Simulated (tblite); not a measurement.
# CH7NSSiTe (SMILES [SiH3]NC(S)[TeH]): GFN1-xTB (ALPB woctanol)

We compute a geometry optimisation of CH7NSSiTe. Input form: an ASE script.

The calculation is run with tblite 0.8.0.

5 further runs of the same task are left out: 1 that didn't finish, 4 set aside as unsound or not needed.

## (1) The structure to begin with

CH7NSSiTe: 12 atoms, total charge 0, spin state singlet. SMILES: `[SiH3]NC(S)[TeH]`. Geometry: a rough force-field guess. This is one conformer, not always the lowest. The run starts from this shape.

Bond lengths: Si1–N2 1.742 Å, N2–C3 1.442 Å, C3–S4 1.838 Å, C3–Te5 2.177 Å, Si1–H6 1.534 Å, Si1–H7 1.473 Å, Si1–H8 1.437 Å, N2–H9 1.034 Å, C3–H10 1.110 Å, S4–H11 1.474 Å, Te5–H12 1.710 Å. Some angles: Si1–N2–C3 111.0°, N2–C3–S4 114.3°, N2–C3–Te5 108.1°, S4–C3–Te5 104.9°, Si1–N2–H9 106.9°, C3–N2–H9 107.9°, N2–Si1–H6 110.6°, N2–Si1–H7 110.3°, N2–Si1–H8 112.6°, N2–C3–H10 114.7°.

## (2) A geometry optimisation at GFN1-xTB (ALPB woctanol)

Input file start.sdf:

```

     RDKit          3D

 12 11  0  0  0  0  0  0  0  0999 V2000
   -1.6349   -0.0083   -0.2890 Si  0  0  0  0  0  4  0  0  0  0  0  0
   -0.0156   -0.5408   -0.6472 N   0  0  0  0  0  0  0  0  0  0  0  0
    0.9442    0.1129    0.2069 C   0  0  1  0  0  0  0  0  0  0  0  0
    1.0753   -0.6138    1.8905 S   0  0  0  0  0  0  0  0  0  0  0  0
    2.9199   -0.1481   -0.6691 Te  0  0  0  0  0  2  0  0  0  0  0  0
   -1.7226    1.5223   -0.3336 H   0  0  0  0  0  0  0  0  0  0  0  0
   -2.5708   -0.4896   -1.3198 H   0  0  0  0  0  0  0  0  0  0  0  0
   -2.0797   -0.4294    1.0113 H   0  0  0  0  0  0  0  0  0  0  0  0
    0.0191   -1.5542   -0.4467 H   0  0  0  0  0  0  0  0  0  0  0  0
    0.8006    1.2085    0.3112 H   0  0  0  0  0  0  0  0  0  0  0  0
   -0.0740    0.1713    2.3768 H   0  0  0  0  0  0  0  0  0  0  0  0
    2.4155    0.7139   -2.0572 H   0  0  0  0  0  0  0  0  0  0  0  0
  2  1  1  0
  3  2  1  0
  4  3  1  0
  5  3  1  0
  6  1  1  0
  7  1  1  0
  8  1  1  0
  9  2  1  0
  3 10  1  1
 11  4  1  0
 12  5  1  0
M  END
$$$$
```

Input file xtb_job.py:

```python
# GFN1-xTB geometry optimisation with ASE
import json
import numpy as np
from ase.io import read
from tblite.ase import TBLite
from ase.units import kJ, mol as mol_
from ase.units import Debye
from ase.optimize import BFGS

system = read("start.sdf")
start = system.get_positions()

system.calc = TBLite(
    method="GFN1-xTB",
    charge=0,
    solvation=("alpb", "woctanol"),
    verbosity=0,
)
opt = BFGS(system, trajectory="opt.traj", logfile="-")
done = opt.run(fmax=0.005, steps=300)
print("converged:", done, "after", opt.nsteps, "steps")
print(f"Energy: {system.get_potential_energy() / (kJ / mol_):.6f} kJ/mol")
print(f"Dipole: {np.linalg.norm(system.get_dipole_moment()) / Debye:.4f} D")
for a, q in zip(system, system.get_charges()):
    print(f"{a.symbol}{a.index + 1} {q:+.4f}")
print("Final positions (angstrom):")
for a in system:
    print(f"{a.symbol:<2} {a.x:12.6f} {a.y:12.6f} {a.z:12.6f}")
print(f"largest displacement {np.linalg.norm(system.positions - start, axis=1).max():.4f} angstrom")
json.dump(dict(energy=system.get_potential_energy(), forces=system.get_forces().tolist(), dipole=system.get_dipole_moment().tolist(), charges=system.get_charges().tolist(),
               symbols=system.get_chemical_symbols(), start=start.tolist(), final=system.positions.tolist(), success=bool(done)), open("results.json", "w"))
```

On the command line:

```bash
$ python xtb_job.py
```

Log:

```text
Step     Time          Energy          fmax
BFGS:    0 hh:mm:ss     -501.423309        2.748979
BFGS:    1 hh:mm:ss     -501.698238        1.506725
BFGS:    2 hh:mm:ss     -501.826306        1.318997
BFGS:    3 hh:mm:ss     -501.858813        0.677416
BFGS:    4 hh:mm:ss     -501.891579        0.477459
BFGS:    5 hh:mm:ss     -501.935876        0.601566
BFGS:    6 hh:mm:ss     -501.957507        0.545056
BFGS:    7 hh:mm:ss     -501.990451        0.490919
BFGS:    8 hh:mm:ss     -502.014954        0.428342
BFGS:    9 hh:mm:ss     -502.037425        0.423494
BFGS:   10 hh:mm:ss     -502.056607        0.356258
BFGS:   11 hh:mm:ss     -502.071381        0.375414
BFGS:   12 hh:mm:ss     -502.083303        0.380723
BFGS:   13 hh:mm:ss     -502.090314        0.375020
BFGS:   14 hh:mm:ss     -502.094421        0.205196
BFGS:   15 hh:mm:ss     -502.097368        0.105493
BFGS:   16 hh:mm:ss     -502.098977        0.097066
BFGS:   17 hh:mm:ss     -502.100607        0.116909
BFGS:   18 hh:mm:ss     -502.102021        0.127839
BFGS:   19 hh:mm:ss     -502.103900        0.117931
BFGS:   20 hh:mm:ss     -502.105944        0.117317
BFGS:   21 hh:mm:ss     -502.108085        0.126879
BFGS:   22 hh:mm:ss     -502.110036        0.120101
BFGS:   23 hh:mm:ss     -502.112032        0.122599
BFGS:   24 hh:mm:ss     -502.114052        0.151015
BFGS:   25 hh:mm:ss     -502.116003        0.145174
BFGS:   26 hh:mm:ss     -502.117959        0.143580
[... 112 lines of this table left out ...]
BFGS:  139 hh:mm:ss     -502.170751        0.065251
BFGS:  140 hh:mm:ss     -502.171033        0.009813
BFGS:  141 hh:mm:ss     -502.171077        0.014096
BFGS:  142 hh:mm:ss     -502.171153        0.027934
BFGS:  143 hh:mm:ss     -502.171207        0.016974
BFGS:  144 hh:mm:ss     -502.171238        0.006597
BFGS:  145 hh:mm:ss     -502.171250        0.014185
BFGS:  146 hh:mm:ss     -502.171262        0.009033
BFGS:  147 hh:mm:ss     -502.171266        0.005821
BFGS:  148 hh:mm:ss     -502.171270        0.005526
BFGS:  149 hh:mm:ss     -502.171276        0.006192
BFGS:  150 hh:mm:ss     -502.171284        0.005519
BFGS:  151 hh:mm:ss     -502.171289        0.004524
converged: True after 151 steps
Energy: -48452.164024 kJ/mol
Dipole: 0.2924 D
Si1 +0.2883
N2 -0.4183
C3 +0.1661
S4 -0.2281
Te5 -0.0002
H6 -0.0805
H7 -0.0745
H8 -0.0787
H9 +0.2237
H10 +0.0187
H11 +0.1418
H12 +0.0418
Final positions (angstrom):
Si    -1.682807     0.114904    -0.543381
N     -0.151183    -0.564125    -0.158220
C      0.930281     0.144585     0.491983
S      1.574786    -0.739169     1.925391
Te     2.693155     0.282813    -0.760022
H     -1.560354     1.172564    -1.533470
H     -2.470806    -0.981556    -1.064027
H     -2.284020     0.677516     0.652822
H      0.151074    -1.504736    -0.369870
H      0.603358     1.148609     0.765577
H      0.454609    -0.733300     2.637921
H      1.818909     0.926596    -2.010604
largest displacement 1.2603 angstrom
```

It took 2.3 s on 1 thread of Arm Neoverse V1, shared host.

The path in brief:

```
step  energy from the first frame kept (eV)  largest force (eV/Å)
   0                                 0.0000                2.7490
   7                                -0.5671                0.4909
  14                                -0.6711                0.2052
  21                                -0.6848                0.1269
  28                                -0.6984                0.1224
  35                                -0.7066                0.0698
  42                                -0.7103                0.0695
  49                                -0.7185                0.0843
  56                                -0.7303                0.1140
  63                                -0.7341                0.0351
  70                                -0.7349                0.0378
  77                                -0.7378                0.0356
  84                                -0.7396                0.0219
  91                                -0.7402                0.0138
  98                                -0.7412                0.0163
 105                                -0.7421                0.0513
 112                                -0.7446                0.0739
 119                                -0.7454                0.0097
 126                                -0.7456                0.0227
 133                                -0.7465                0.0473
 140                                -0.7477                0.0098
 147                                -0.7480                0.0058
 151                                -0.7480                0.0045
```

After the run. Bond lengths: Si1–N2 1.719 Å, N2–C3 1.447 Å, C3–S4 1.803 Å, C3–Te5 2.167 Å, Si1–H6 1.454 Å, Si1–H7 1.447 Å, Si1–H8 1.452 Å, N2–H9 1.010 Å, C3–H10 1.091 Å, S4–H11 1.328 Å, Te5–H12 1.656 Å. Some angles: Si1–N2–C3 125.0°, N2–C3–S4 112.6°, N2–C3–Te5 112.3°, S4–C3–Te5 101.5°, Si1–N2–H9 126.0°, C3–N2–H9 109.1°, N2–Si1–H6 111.4°, N2–Si1–H7 105.5°, N2–Si1–H8 109.7°, N2–C3–H10 109.8°.

## (3) Outcome

Level: GFN1-xTB (ALPB woctanol).

```
               quantity         value
total energy at the end  -18.45445 Eh
          dipole moment        0.29 D
```

**Reading.** At the final geometry: Bond lengths: Si1–N2 1.719 Å, N2–C3 1.447 Å, C3–S4 1.803 Å, C3–Te5 2.167 Å, Si1–H6 1.454 Å, Si1–H7 1.447 Å, Si1–H8 1.452 Å, N2–H9 1.010 Å, C3–H10 1.091 Å, S4–H11 1.328 Å, Te5–H12 1.656 Å. Some angles: Si1–N2–C3 125.0°, N2–C3–S4 112.6°, N2–C3–Te5 112.3°, S4–C3–Te5 101.5°, Si1–N2–H9 126.0°, C3–N2–H9 109.1°, N2–Si1–H6 111.4°, N2–Si1–H7 105.5°, N2–Si1–H8 109.7°, N2–C3–H10 109.8°. The optimisation took 151 steps and changed the energy by -0.748 eV. Mulliken charges run from -0.42 on N2 to +0.29 on Si1.
